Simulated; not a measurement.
# NaYC: one candidate of a structure search, part 2 of 3

Where does this trial cell of NaYC go when cell and atoms are let free?

DFT PBE, scalar-relativistic, plane waves, PAW.

### Step 4. Rough relaxation on the coarse mesh

Contents of input.yaml:

```yaml
crystal:
  lattice:
    - [4.24741521, 0.0, 0.0]
    - [0.0, 4.24741521, 0.0]
    - [0.0, 0.0, 6.0067522]
  atoms:
    - { symbol: Na, position: [0.5, 0.5, 0.5] }
    - { symbol: Na, position: [0.0, 0.0, 0.5] }
    - { symbol: "Y", position: [0.0, 0.0, 0.0] }
    - { symbol: "Y", position: [0.5, 0.5, 0.0] }
    - { symbol: C, position: [0.5, 0.0, 0.75] }
    - { symbol: C, position: [0.0, 0.5, 0.25] }
basis:
  ecutwfc: 420
kpoints:
  mp_grid: { grid: [4, 4, 4] }
hamiltonian:
  xc: pbe
scf:
  occupations: { method: gaussian, width: 0.1 }
  lower_state_search: "off"
output:
  forces: true
  stress: true
  eigenvalues: true
relax:
  adjacent_minimum: "off"
  f_tol: 0.04
  max_steps: 70
  cell: { stress_tol: 0.4 }
```

Started as:

```bash
$ dft run input.yaml --threads 1 --pin off --max-ram 2048MiB --backend cpu --events-out ev --progress --plain --runs-dir out
```

The program printed:

```text
Warning: RAYON_NUM_THREADS=1 ignored (pool sized by the plan → 1); use --threads N
Engine: dft, x86_64-unknown-linux-gnu
Pseudopotentials: kind: paw
Pseudopotential: Na, paw, valence charge 9, recommended cutoff 420 eV (normal), Na.paw
Pseudopotential: Y, paw, valence charge 11, recommended cutoff 420 eV (normal), Y.paw
Pseudopotential: C, paw, valence charge 4, recommended cutoff 420 eV (normal), C.paw
Functional definition: PBE
  parameter kappa = 0.804
  parameter beta = 0.06672455060314922
  exchange = pbe_x(kappa = kappa, mu = beta*pi^2/3)
  correlation = pbe_c(beta = beta)
Crystal: 6 atoms, lattice volume = 108.365 Å³
Basis set: ecut = 420 eV, 2101 PW (Γ), exchange–correlation on 60×60×90 points (8 copies of the dense FFT grid, shifted against one another)
Bands: 30, of which v1, the nominal top of the filled ones, is band 24 counted from 1 (23 counted from 0)
Symmetry: 16 space group operations
Space group: P4/nmm (ITA 129), of the structure as read, at distance tolerance 4.8e-5 Å
k-points: 18 of 64
Non-local potential: Na, projectors of the file, l = 0: 3, l = 1: 2, l = 2: 1
Non-local potential: Y, projectors of the file, l = 0: 3, l = 1: 2, l = 2: 2, l = 3: 1
Non-local potential: C, projectors of the file, l = 0: 2, l = 1: 2, l = 2: 1
PAW form: soft (Blöchl's): semilocal exchange-correlation on the pseudo side does not see the compensation charge
PAW one-centre angular grid: Na, 110 points (default); XC on 64 Gauss nodes
PAW one-centre angular grid: Y, 590 points (default); XC on 64 Gauss nodes
PAW one-centre angular grid: C, 110 points (default); XC on 64 Gauss nodes
Initial density: superposition of atomic densities (neutral atoms: chi_scale 0, normalization atom), corrected by the library's trained network
Initial wavefunctions: pseudopotential atomic-orbital guess
Functional: x = pbe(κ = 0.804, μ = 0.2195149727645171), c = pbe(β = 0.06672455060314922)
SCF iter   1: F=—  HF=-11168.660646 eV  |F-HF|=—  |Δ(HF+E_count)|=         —  Δρ=3.93e-3  dr2=2.75e-2  ethr=1.77e-3  ⟨swp⟩=5.4  Hψ=2223  notcnv=0
preconditioner: auto → Kerker (q_TF=auto, 2.382 Å⁻¹)  [metal: Δε(μ)=0.112 eV  Ē_g=5.448 eV  σ=0.100 eV  W_gap=0.48  n_scr=28 (ndim 8)  ℏωp=14.3 eV  f_vac=0.000  D(μ)=1.19/eV (n_scr^D=2)]
SCF iter   2: F=—  HF=-11168.656288 eV  |F-HF|=—  |Δ(HF+E_count)|=   4.36e-3  Δρ=1.61e-3  dr2=2.65e-3  ethr=5.72e-5  ⟨swp⟩=1.9  Hψ=749  notcnv=0
SCF iter   3: F=—  HF=-11168.656210 eV  |F-HF|=—  |Δ(HF+E_count)|=   7.73e-5  Δρ=8.64e-4  dr2=1.07e-3  ethr=5.53e-6  ⟨swp⟩=1.0  Hψ=513  notcnv=0
SCF iter   4: F=—  HF=-11168.656173 eV  |F-HF|=—  |Δ(HF+E_count)|=   3.74e-5  Δρ=2.14e-4  dr2=7.60e-5  ethr=2.22e-6  ⟨swp⟩=2.1  Hψ=632  notcnv=0
SCF iter   5: F=—  HF=-11168.656174 eV  |F-HF|=—  |Δ(HF+E_count)|=   7.94e-7  Δρ=8.69e-5  dr2=1.18e-5  ethr=1.58e-7  ⟨swp⟩=2.0  Hψ=648  notcnv=0
SCF iter   6: F=—  HF=-11168.656175 eV  |F-HF|=—  |Δ(HF+E_count)|=   8.09e-7  Δρ=2.16e-5  dr2=8.41e-7  ethr=2.45e-8  ⟨swp⟩=2.0  Hψ=657  notcnv=0
SCF iter   7: F=—  HF=-11168.656175 eV  |F-HF|=—  |Δ(HF+E_count)|=   1.64e-7  Δρ=1.05e-5  dr2=1.64e-7  ethr=1.75e-9  ⟨swp⟩=2.0  Hψ=939  notcnv=0
SCF iter   8: F=-11168.656175 eV  HF=-11168.656175 eV  |F-HF|=5.23e-9  |Δ(HF+E_count)|=  3.57e-10  Δρ=2.40e-6  dr2=1.65e-8  ethr=2.08e-10  ⟨swp⟩=7.4  Hψ=1904  notcnv=0
SCF 1 converged in 8 iterations: F = -11168.656175 eV  dr2 = 1.65e-8
relax step   1: F+E_penalty+E_count = -11168.65617467 eV  Δ(F+E_penalty+E_count) = +0.000e0 eV  max|allowed force component| = 2.849e0 eV/Å  Δτ_max = 0.0000 Å  P = +2.974 GPa  Ω = 108.365 Å³  (8 SCF iters, dr2 threshold 1.00e-7 eV, accepted)
Crystal: 6 atoms, lattice volume = 110.420 Å³
Basis set: ecut = 420 eV, 2165 PW (Γ), exchange–correlation on 60×60×90 points (8 copies of the dense FFT grid, shifted against one another)
Initial density: handed on by an earlier stage of this run
Initial wavefunctions: those handed on with the density
iter 1 solved again at ethr=4.19e-4 eV; its pass at ethr=3.10e-3 eV (dr2=2.01e-1 eV) is discarded
SCF iter   1: F=—  HF=-11169.586812 eV  |F-HF|=—  |Δ(HF+E_count)|=         —  Δρ=1.27e-2  dr2=1.99e-1  ethr=4.19e-4  ⟨swp⟩=1.0  Hψ=2759  notcnv=0
preconditioner: auto → Kerker (q_TF=auto, 2.375 Å⁻¹)  [metal: Δε(μ)=0.069 eV  Ē_g=5.628 eV  σ=0.100 eV  W_gap=0.38  n_scr=28 (ndim 8)  ℏωp=14.1 eV  f_vac=0.000  D(μ)=1.79/eV (n_scr^D=6)]
SCF iter   2: F=—  HF=-11169.561940 eV  |F-HF|=—  |Δ(HF+E_count)|=   2.49e-2  Δρ=6.65e-3  dr2=8.11e-2  ethr=4.14e-4  ⟨swp⟩=1.1  Hψ=542  notcnv=0
SCF iter   3: F=—  HF=-11169.548363 eV  |F-HF|=—  |Δ(HF+E_count)|=   1.36e-2  Δρ=2.05e-3  dr2=9.72e-3  ethr=1.69e-4  ⟨swp⟩=2.0  Hψ=655  notcnv=0
SCF iter   4: F=—  HF=-11169.546649 eV  |F-HF|=—  |Δ(HF+E_count)|=   1.71e-3  Δρ=8.66e-4  dr2=2.42e-3  ethr=2.03e-5  ⟨swp⟩=2.0  Hψ=680  notcnv=0
SCF iter   5: F=—  HF=-11169.546067 eV  |F-HF|=—  |Δ(HF+E_count)|=   5.82e-4  Δρ=2.87e-4  dr2=1.60e-4  ethr=5.03e-6  ⟨swp⟩=2.0  Hψ=635  notcnv=0
SCF iter   6: F=—  HF=-11169.546048 eV  |F-HF|=—  |Δ(HF+E_count)|=   1.87e-5  Δρ=1.02e-4  dr2=1.21e-5  ethr=3.34e-7  ⟨swp⟩=2.6  Hψ=861  notcnv=0
SCF iter   7: F=—  HF=-11169.546047 eV  |F-HF|=—  |Δ(HF+E_count)|=   1.26e-6  Δρ=3.05e-5  dr2=7.03e-7  ethr=2.52e-8  ⟨swp⟩=2.0  Hψ=968  notcnv=0
SCF iter   8: F=-11169.546048 eV  HF=-11169.546047 eV  |F-HF|=3.38e-8  |Δ(HF+E_count)|=   4.19e-7  Δρ=6.46e-6  dr2=5.14e-8  ethr=1.25e-9  ⟨swp⟩=5.3  Hψ=1982  notcnv=0
SCF 2 converged in 8 iterations: F = -11169.546048 eV  dr2 = 5.14e-8
relax step   2: F+E_penalty+E_count = -11169.54604753 eV  Δ(F+E_penalty+E_count) = -8.899e-1 eV  max|allowed force component| = 1.426e0 eV/Å  Δτ_max = 0.1950 Å  P = +4.088 GPa  Ω = 110.420 Å³  energy of the carried Pulay correction = -1.200e-3 eV  (8 SCF iters, dr2 threshold 6.00e-7 eV, accepted)
Crystal: 6 atoms, lattice volume = 119.388 Å³
Basis set: ecut = 420 eV, 2373 PW (Γ), exchange–correlation on 60×60×90 points (8 copies of the dense FFT grid, shifted against one another)
iter 1 solved again at ethr=6.59e-4 eV; its pass at ethr=3.10e-3 eV (dr2=3.16e-1 eV) is discarded
SCF iter   1: F=—  HF=-11170.109186 eV  |F-HF|=—  |Δ(HF+E_count)|=         —  Δρ=1.45e-2  dr2=3.19e-1  ethr=6.59e-4  ⟨swp⟩=1.0  Hψ=2679  notcnv=0
preconditioner: auto → Kerker (q_TF=auto, 2.344 Å⁻¹)  [metal: Δε(μ)=0.070 eV  Ē_g=5.533 eV  σ=0.100 eV  W_gap=0.38  n_scr=28 (ndim 8)  ℏωp=13.6 eV  f_vac=0.006  D(μ)=1.39/eV (n_scr^D=6)]
SCF iter   2: F=—  HF=-11170.072680 eV  |F-HF|=—  |Δ(HF+E_count)|=   3.65e-2  Δρ=6.68e-3  dr2=6.06e-2  ethr=6.59e-4  ⟨swp⟩=2.0  Hψ=701  notcnv=0
preconditioner: auto → Resta (q_TF=auto, 2.344 Å⁻¹)  ε∞=6.9  [insulator: Δε(μ)=0.227 eV  Ē_g=5.608 eV  σ=0.100 eV  W_gap=0.89  n_scr=28 (ndim 8)  ℏωp=13.6 eV  f_vac=0.004  D(μ)=0.36/eV (n_scr^D=0)  ε∞_Penn≈6.9]
SCF iter   3: F=—  HF=-11170.067134 eV  |F-HF|=—  |Δ(HF+E_count)|=   5.55e-3  Δρ=2.55e-3  dr2=1.28e-2  ethr=1.26e-4  ⟨swp⟩=2.0  Hψ=680  notcnv=0
SCF iter   4: F=—  HF=-11170.066655 eV  |F-HF|=—  |Δ(HF+E_count)|=   4.79e-4  Δρ=6.74e-4  dr2=9.32e-4  ethr=2.67e-5  ⟨swp⟩=2.0  Hψ=652  notcnv=0
SCF iter   5: F=—  HF=-11170.066731 eV  |F-HF|=—  |Δ(HF+E_count)|=   7.61e-5  Δρ=1.90e-4  dr2=5.71e-5  ethr=1.94e-6  ⟨swp⟩=2.0  Hψ=665  notcnv=0
SCF iter   6: F=—  HF=-11170.066808 eV  |F-HF|=—  |Δ(HF+E_count)|=   7.68e-5  Δρ=6.37e-5  dr2=7.92e-6  ethr=1.19e-7  ⟨swp⟩=2.0  Hψ=898  notcnv=0
SCF iter   7: F=—  HF=-11170.066810 eV  |F-HF|=—  |Δ(HF+E_count)|=   1.33e-6  Δρ=2.86e-5  dr2=1.19e-6  ethr=1.65e-8  ⟨swp⟩=2.0  Hψ=956  notcnv=0
SCF iter   8: F=-11170.066809 eV  HF=-11170.066809 eV  |F-HF|=1.76e-8  |Δ(HF+E_count)|=   1.93e-7  Δρ=5.30e-6  dr2=3.48e-8  ethr=1.25e-9  ⟨swp⟩=4.9  Hψ=1951  notcnv=0
SCF 3 converged in 8 iterations: F = -11170.066809 eV  dr2 = 3.48e-8
relax step   3: F+E_penalty+E_count = -11170.06680939 eV  Δ(F+E_penalty+E_count) = -5.208e-1 eV  max|allowed force component| = 4.159e-1 eV/Å  Δτ_max = 0.1960 Å  P = +2.385 GPa  Ω = 119.388 Å³  energy of the carried Pulay correction = -6.182e-3 eV  (8 SCF iters, dr2 threshold 6.00e-7 eV, accepted)
Crystal: 6 atoms, lattice volume = 128.211 Å³
Basis set: ecut = 420 eV, 2477 PW (Γ), exchange–correlation on 60×60×90 points (8 copies of the dense FFT grid, shifted against one another)
iter 1 solved again at ethr=5.04e-4 eV; its pass at ethr=3.10e-3 eV (dr2=2.42e-1 eV) is discarded
SCF iter   1: F=—  HF=-11170.210721 eV  |F-HF|=—  |Δ(HF+E_count)|=         —  Δρ=1.18e-2  dr2=2.43e-1  ethr=5.04e-4  ⟨swp⟩=1.1  Hψ=2665  notcnv=0
preconditioner: auto → Resta (q_TF=auto, 2.316 Å⁻¹)  ε∞=7.0  [insulator: Δε(μ)=0.370 eV  Ē_g=5.375 eV  σ=0.100 eV  W_gap=0.99  n_scr=28 (ndim 8)  ℏωp=13.1 eV  f_vac=0.008  D(μ)=0.03/eV (n_scr^D=0)  ε∞_Penn≈7.0]
SCF iter   2: F=—  HF=-11170.172270 eV  |F-HF|=—  |Δ(HF+E_count)|=   3.85e-2  Δρ=4.18e-3  dr2=1.50e-2  ethr=5.04e-4  ⟨swp⟩=2.0  Hψ=766  notcnv=0
SCF iter   3: F=—  HF=-11170.172792 eV  |F-HF|=—  |Δ(HF+E_count)|=   5.22e-4  Δρ=2.32e-3  dr2=5.25e-3  ethr=3.12e-5  ⟨swp⟩=2.0  Hψ=610  notcnv=0
SCF iter   4: F=—  HF=-11170.173536 eV  |F-HF|=—  |Δ(HF+E_count)|=   7.45e-4  Δρ=1.13e-3  dr2=1.44e-3  ethr=1.09e-5  ⟨swp⟩=1.0  Hψ=540  notcnv=0
SCF iter   5: F=—  HF=-11170.173658 eV  |F-HF|=—  |Δ(HF+E_count)|=   1.21e-4  Δρ=2.60e-4  dr2=9.64e-5  ethr=3.00e-6  ⟨swp⟩=2.4  Hψ=665  notcnv=0
SCF iter   6: F=—  HF=-11170.173890 eV  |F-HF|=—  |Δ(HF+E_count)|=   2.32e-4  Δρ=5.11e-5  dr2=3.82e-6  ethr=2.01e-7  ⟨swp⟩=2.2  Hψ=887  notcnv=0
SCF iter   7: F=-11170.173891 eV  HF=-11170.173890 eV  |F-HF|=1.21e-7  |Δ(HF+E_count)|=   3.67e-7  Δρ=1.30e-5  dr2=2.48e-7  ethr=1.25e-9  ⟨swp⟩=5.8  Hψ=2406  notcnv=0
SCF 4 converged in 7 iterations: F = -11170.173891 eV  dr2 = 2.48e-7
relax step   4: F+E_penalty+E_count = -11170.17389056 eV  Δ(F+E_penalty+E_count) = -1.071e-1 eV  max|allowed force component| = 1.210e-1 eV/Å  Δτ_max = 0.1117 Å  P = -0.432 GPa  Ω = 128.211 Å³  energy of the carried Pulay correction = -1.072e-2 eV  (7 SCF iters, dr2 threshold 6.00e-7 eV, accepted)
Crystal: 6 atoms, lattice volume = 128.557 Å³
Basis set: ecut = 420 eV, 2493 PW (Γ), exchange–correlation on 60×60×90 points (8 copies of the dense FFT grid, shifted against one another)
iter 1 solved again at ethr=7.42e-6 eV; its pass at ethr=3.10e-3 eV (dr2=3.56e-3 eV) is discarded
SCF iter   1: F=—  HF=-11170.181798 eV  |F-HF|=—  |Δ(HF+E_count)|=         —  Δρ=1.88e-3  dr2=3.64e-3  ethr=7.42e-6  ⟨swp⟩=1.4  Hψ=2594  notcnv=0
preconditioner: auto → Resta (q_TF=auto, 2.315 Å⁻¹)  ε∞=6.7  [insulator: Δε(μ)=0.526 eV  Ē_g=5.488 eV  σ=0.100 eV  W_gap=1.00  n_scr=28 (ndim 8)  ℏωp=13.1 eV  f_vac=0.000  D(μ)=0.00/eV (n_scr^D=0)  ε∞_Penn≈6.7]
SCF iter   2: F=—  HF=-11170.181396 eV  |F-HF|=—  |Δ(HF+E_count)|=   4.02e-4  Δρ=9.37e-4  dr2=7.38e-4  ethr=7.42e-6  ⟨swp⟩=2.0  Hψ=593  notcnv=0
SCF iter   3: F=—  HF=-11170.181422 eV  |F-HF|=—  |Δ(HF+E_count)|=   2.53e-5  Δρ=1.52e-4  dr2=2.71e-5  ethr=1.54e-6  ⟨swp⟩=2.0  Hψ=679  notcnv=0
SCF iter   4: F=—  HF=-11170.181635 eV  |F-HF|=—  |Δ(HF+E_count)|=   2.14e-4  Δρ=9.01e-5  dr2=1.46e-5  ethr=5.65e-8  ⟨swp⟩=2.0  Hψ=684  notcnv=0
SCF iter   5: F=—  HF=-11170.181635 eV  |F-HF|=—  |Δ(HF+E_count)|=   6.46e-7  Δρ=2.30e-5  dr2=7.35e-7  ethr=3.04e-8  ⟨swp⟩=2.0  Hψ=684  notcnv=0
SCF iter   6: F=-11170.181635 eV  HF=-11170.181635 eV  |F-HF|=1.46e-8  |Δ(HF+E_count)|=   2.74e-7  Δρ=4.95e-6  dr2=4.38e-8  ethr=1.25e-9  ⟨swp⟩=4.7  Hψ=1782  notcnv=0
SCF 5 converged in 6 iterations: F = -11170.181635 eV  dr2 = 4.38e-8
relax step   5: F+E_penalty+E_count = -11170.18163497 eV  Δ(F+E_penalty+E_count) = -7.744e-3 eV  max|allowed force component| = 4.228e-2 eV/Å  Δτ_max = 0.0211 Å  P = +0.156 GPa  Ω = 128.557 Å³  energy of the carried Pulay correction = -1.089e-2 eV  (6 SCF iters, dr2 threshold 6.00e-7 eV, accepted)
Crystal: 6 atoms, lattice volume = 128.562 Å³
iter 1 solved again at ethr=4.92e-7 eV; its pass at ethr=3.10e-3 eV (dr2=2.36e-4 eV) is discarded
SCF iter   1: F=—  HF=-11170.181948 eV  |F-HF|=—  |Δ(HF+E_count)|=         —  Δρ=4.43e-4  dr2=2.70e-4  ethr=4.92e-7  ⟨swp⟩=2.0  Hψ=2537  notcnv=0
preconditioner: auto → Resta (q_TF=auto, 2.315 Å⁻¹)  ε∞=6.7  [insulator: Δε(μ)=0.550 eV  Ē_g=5.481 eV  σ=0.100 eV  W_gap=1.00  n_scr=28 (ndim 8)  ℏωp=13.1 eV  f_vac=0.000  D(μ)=0.00/eV (n_scr^D=0)  ε∞_Penn≈6.7]
SCF iter   2: F=—  HF=-11170.181909 eV  |F-HF|=—  |Δ(HF+E_count)|=   3.89e-5  Δρ=2.17e-4  dr2=5.21e-5  ethr=4.92e-7  ⟨swp⟩=2.0  Hψ=610  notcnv=0
SCF iter   3: F=—  HF=-11170.182109 eV  |F-HF|=—  |Δ(HF+E_count)|=   2.00e-4  Δρ=3.30e-5  dr2=1.13e-6  ethr=1.09e-7  ⟨swp⟩=2.0  Hψ=632  notcnv=0
SCF iter   4: F=—  HF=-11170.182110 eV  |F-HF|=—  |Δ(HF+E_count)|=   4.03e-7  Δρ=1.57e-5  dr2=5.40e-7  ethr=2.33e-10  ⟨swp⟩=5.7  Hψ=2043  notcnv=0
SCF iter   5: F=-11170.182110 eV  HF=-11170.182110 eV  |F-HF|=9.36e-9  |Δ(HF+E_count)|=   3.87e-8  Δρ=4.60e-6  dr2=3.19e-8  ethr=2.33e-10  ⟨swp⟩=2.2  Hψ=1735  notcnv=0
SCF 6 converged in 5 iterations: F = -11170.182110 eV  dr2 = 3.19e-8
relax step   6: F+E_penalty+E_count = -11170.18210956 eV  Δ(F+E_penalty+E_count) = -4.746e-4 eV  max|allowed force component| = 1.268e-3 eV/Å  Δτ_max = 0.0052 Å  P = -0.006 GPa  Ω = 128.562 Å³  energy of the carried Pulay correction = -1.089e-2 eV  (5 SCF iters, dr2 threshold 1.12e-7 eV, accepted)
Basis set: ecut = 420 eV, 2493 PW (Γ), exchange–correlation on 64×64×90 points (8 copies of the dense FFT grid, shifted against one another)
Initial wavefunctions: pseudopotential atomic-orbital guess (no wavefunctions were taken with the density)
iter 1 solved again at ethr=1.92e-7 eV; its pass at ethr=3.10e-3 eV (dr2=9.20e-5 eV) is discarded
SCF iter   1: F=—  HF=-11170.200333 eV  |F-HF|=—  |Δ(HF+E_count)|=         —  Δρ=7.31e-4  dr2=1.41e-4  ethr=1.92e-7  ⟨swp⟩=2.2  Hψ=3521  notcnv=0
preconditioner: auto → Resta (q_TF=auto, 2.315 Å⁻¹)  ε∞=6.7  [insulator: Δε(μ)=0.549 eV  Ē_g=5.483 eV  σ=0.100 eV  W_gap=1.00  n_scr=28 (ndim 8)  ℏωp=13.1 eV  f_vac=0.000  D(μ)=0.00/eV (n_scr^D=0)  ε∞_Penn≈6.7]
SCF iter   2: F=—  HF=-11170.203738 eV  |F-HF|=—  |Δ(HF+E_count)|=   3.41e-3  Δρ=3.62e-4  dr2=2.47e-5  ethr=1.92e-7  ⟨swp⟩=2.0  Hψ=684  notcnv=0
SCF iter   3: F=—  HF=-11170.204539 eV  |F-HF|=—  |Δ(HF+E_count)|=   8.00e-4  Δρ=1.83e-4  dr2=4.27e-6  ethr=5.14e-8  ⟨swp⟩=2.0  Hψ=684  notcnv=0
SCF iter   4: F=—  HF=-11170.204748 eV  |F-HF|=—  |Δ(HF+E_count)|=   2.10e-4  Δρ=7.36e-5  dr2=6.63e-7  ethr=8.90e-9  ⟨swp⟩=2.0  Hψ=684  notcnv=0
SCF iter   5: F=—  HF=-11170.204789 eV  |F-HF|=—  |Δ(HF+E_count)|=   4.05e-5  Δρ=1.49e-5  dr2=7.46e-8  ethr=1.38e-9  ⟨swp⟩=2.0  Hψ=900  notcnv=0
SCF iter   6: F=—  HF=-11170.204790 eV  |F-HF|=—  |Δ(HF+E_count)|=   1.50e-6  Δρ=2.59e-6  dr2=2.10e-8  ethr=1.55e-10  ⟨swp⟩=2.0  Hψ=684  notcnv=0
SCF iter   7: F=-11170.204791 eV  HF=-11170.204791 eV  |F-HF|=8.00e-11  |Δ(HF+E_count)|=   1.04e-8  Δρ=3.22e-7  dr2=2.98e-10  ethr=8.00e-12  ⟨swp⟩=3.1  Hψ=1740  notcnv=0
SCF 7 converged in 7 iterations: F = -11170.204791 eV  dr2 = 2.98e-10
relax step   7: F+E_penalty+E_count = -11170.20479050 eV  Δ(F+E_penalty+E_count) = -2.268e-2 eV  max|allowed force component| = 8.078e-4 eV/Å  Δτ_max = 0.0000 Å  P = +0.214 GPa  Ω = 128.562 Å³  stress off target by 2.31e-1 GPa  SCF on the basis re-selected at this cell (its energy is not comparable with the rows above)  (7 SCF iters)
basis re-selected at this cell: Δ(F+E_penalty+E_count) = -2.268e-2 eV, ΔP = +0.219 GPa vs the last step (what re-selecting the basis moved, of the pressure what is left beyond the Pulay correction that the steps carried, after the strain that the cell walked since its last selection, with what the two solves' SCF thresholds leave and, on support functions, any second-order correction that the steps lacked; it is no measure of the basis error at this ecutwfc). The dense FFT grid was sized anew with the basis: this SCF ran on 32×32×45 points, the steps before it on 30×30×45, so part of this shift can come from that change (see relax.cell in the input reference). This SCF's stress stands 2.31e-1 GPa from its target on what of the cell is left free (relax.cell.stress_tol is 4.00e-1 GPa) and its largest allowed force component is 8.08e-4 eV/Å (relax.f_tol is 4.00e-2 eV/Å): within both
SCF converged after 7 iterations
Free energy (F): -11170.204791 eV
Harris-Foulkes:  -11170.204791 eV  (|F-HF|=8.00e-11)
Internal energy: -11170.204788 eV  (E = F + TS)
E sigma→0 (E₀):  -11170.204789 eV
Entropy (-TS):   -0.000003 eV (-0.000 meV/atom)
Fermi energy:    6.760706 eV
--- Per-component energies (eV) ---
  E_band       = -665.559725
  E_kinetic    = 1023.124475
  E_local      = -4151.763655  (includes V_loc(G=0)·N_el)
  E_nonlocal   = 383.282308
  E_hartree    = 1447.134790
  E_xc         = -520.526412
  E_vxc        = -617.105414  (∫ρ·V_xc dr)
  E_paw        = -6373.798061  (= ΣΔE_a)
  E_vpaw       = -197.367324  (= ΣTr[D̂ρ^β])
  E_aug_tail   = -0.000050  (compensation charges beyond the density's cutoff)
  E_ewald      = -2977.658182
  E_smearing   = -0.000003  (= −TS)
  E_closure    = 0.000000  (closes the sum)
  Σ components = -11170.204791   (vs F -11170.204791, Δ=0.00e0)
--- Forces (eV/Å), atoms counted from 1 ---
  atom   1  Na     0.00000000     0.00000000     0.00000000
  atom   2  Na     0.00000000     0.00000000     0.00000000
  atom   3  Y      0.00000000     0.00000000     0.00000000
  atom   4  Y      0.00000000     0.00000000    -0.00000000
  atom   5  C      0.00000000     0.00000000     0.00080777
  atom   6  C      0.00000000     0.00000000    -0.00080777
  max |Σ_I F_I| component: 1.08e-19 eV/Å
--- Stress (GPa, compression-positive) ---
        0.230657       0.000000       0.000000
        0.000000       0.230657       0.000000
        0.000000       0.000000       0.179337
  P = ⅓ Tr σ = 0.2136 GPa (2.136 kbar)
--- Band table (eV; the first three rows and the last of 18) ---
  k-point 0: bands = ["-46.0394", "-46.0290", "-35.1624", "-34.9803", "-17.9921", "-17.9921", "-17.9790", "-17.9567", "-17.9173", "-17.9173", "-15.5336", "-15.5336", "-15.3355", "-15.0909", "-14.7711", "-14.7711", "-2.3198", "-1.7466", "4.0005", "4.6694", "5.2346", "5.2346", "6.4015", "6.4015", "7.0382", "7.0794", "9.4462", "9.5611", "10.5973", "11.2540"]
  k-point 1: bands = ["-46.0394", "-46.0290", "-35.1624", "-34.9803", "-17.9921", "-17.9921", "-17.9754", "-17.9540", "-17.9173", "-17.9173", "-15.5337", "-15.5337", "-15.3414", "-15.0950", "-14.7711", "-14.7711", "-2.2813", "-1.7707", "3.7573", "4.8637", "5.1964", "5.1964", "6.4480", "6.4480", "7.0415", "7.3081", "9.2523", "9.6458", "10.8850", "11.4203"]
  k-point 2: bands = ["-46.0394", "-46.0290", "-35.1624", "-34.9803", "-17.9920", "-17.9920", "-17.9717", "-17.9514", "-17.9172", "-17.9172", "-15.5339", "-15.5339", "-15.3473", "-15.0992", "-14.7712", "-14.7712", "-2.2380", "-1.7995", "3.5904", "4.9650", "5.1610", "5.1610", "6.4914", "6.4914", "7.0448", "7.7624", "8.6683", "9.8919", "11.3365", "11.6597"]
  k-point 17: bands = ["-46.0342", "-46.0342", "-35.0691", "-35.0691", "-18.0040", "-18.0040", "-17.9610", "-17.9610", "-17.9098", "-17.9098", "-15.7308", "-15.7308", "-15.2139", "-15.2139", "-14.6693", "-14.6693", "-1.1883", "-1.1883", "4.2106", "4.2106", "5.6658", "5.6658", "5.8013", "5.8013", "8.1796", "8.1796", "8.5954", "8.5954", "9.0880", "9.0880"]
--- Relaxed structure (6 steps of the walk, 6 accepted, 1 SCFs on fresh bases) ---
  F+E_penalty+E_count = -11170.20479050 eV   max|allowed force component| = 8.078e-4 eV/Å   (the final SCF, on the basis selected at the relaxed cell)
  cell:  # Å, volume = 128.5619 Å³
    - [4.507944205756688, 4.503997360295281e-33, 0.0]
    - [4.5468925732504746e-33, 4.507944205756688, 0.0]
    - [0.0, 0.0, 6.326380474528852]
  atoms:
    - { symbol: Na, position: [0.5, 0.5, 0.5] }
    - { symbol: Na, position: [2.8977379046607694e-34, -1.2280551837193153e-35, 0.5] }
    - { symbol: Y, position: [-3.7762696899368946e-34, 2.526959704960899e-35, -4.007843757037363e-36] }
    - { symbol: Y, position: [0.5, 0.5, 0.0] }
    - { symbol: C, position: [0.5, -4.841371397354985e-35, 0.8363433506191551] }
    - { symbol: C, position: [-1.0202304603206615e-34, 0.5, 0.16365664938084484] }
```

Wall time 8.7 s (1 thread of AMD EPYC 9R45 (Zen 5), shared host); peak memory 0.5 GiB.

The steps of the relaxation:

| step | E - E(step 1) (eV/cell) | largest force component (eV/Å) | pressure (GPa) | volume (Å³) |
| --- | --- | --- | --- | --- |
| 1 | 0.0000 | 2.8488 | 2.97 | 108.37 |
| 2 | -0.8899 | 1.4257 | 4.09 | 110.42 |
| 3 | -1.4106 | 0.4159 | 2.39 | 119.39 |
| 4 | -1.5177 | 0.1210 | -0.43 | 128.21 |
| 5 | -1.5255 | 0.0423 | 0.16 | 128.56 |
| 6 | -1.5259 | 0.0013 | -0.01 | 128.56 |
| 7 | -1.5486 | 0.0008 | 0.21 | 128.56 |

Step 1 is the start. Step 7 repeats the geometry before it on a plane-wave basis chosen anew for that cell, so its energy need not be comparable with the rows above.

|  | before | after | change |
| --- | --- | --- | --- |
| a (Å) | 4.247 | 4.508 | +6.1 % |
| b (Å) | 4.247 | 4.508 | +6.1 % |
| c (Å) | 6.007 | 6.326 | +5.3 % |
| volume (Å³/atom) | 18.06 | 21.43 | +18.6 % |
| shortest distance (Å) | 2.601 | 2.480 | -4.6 % |
| space group (0.01 Å) | P4/nmm | P4/nmm | same |

Forces and stress were held to the start's 16 operations: a distortion of lower symmetry was not tested.

(Continued in part 3 of 3.)
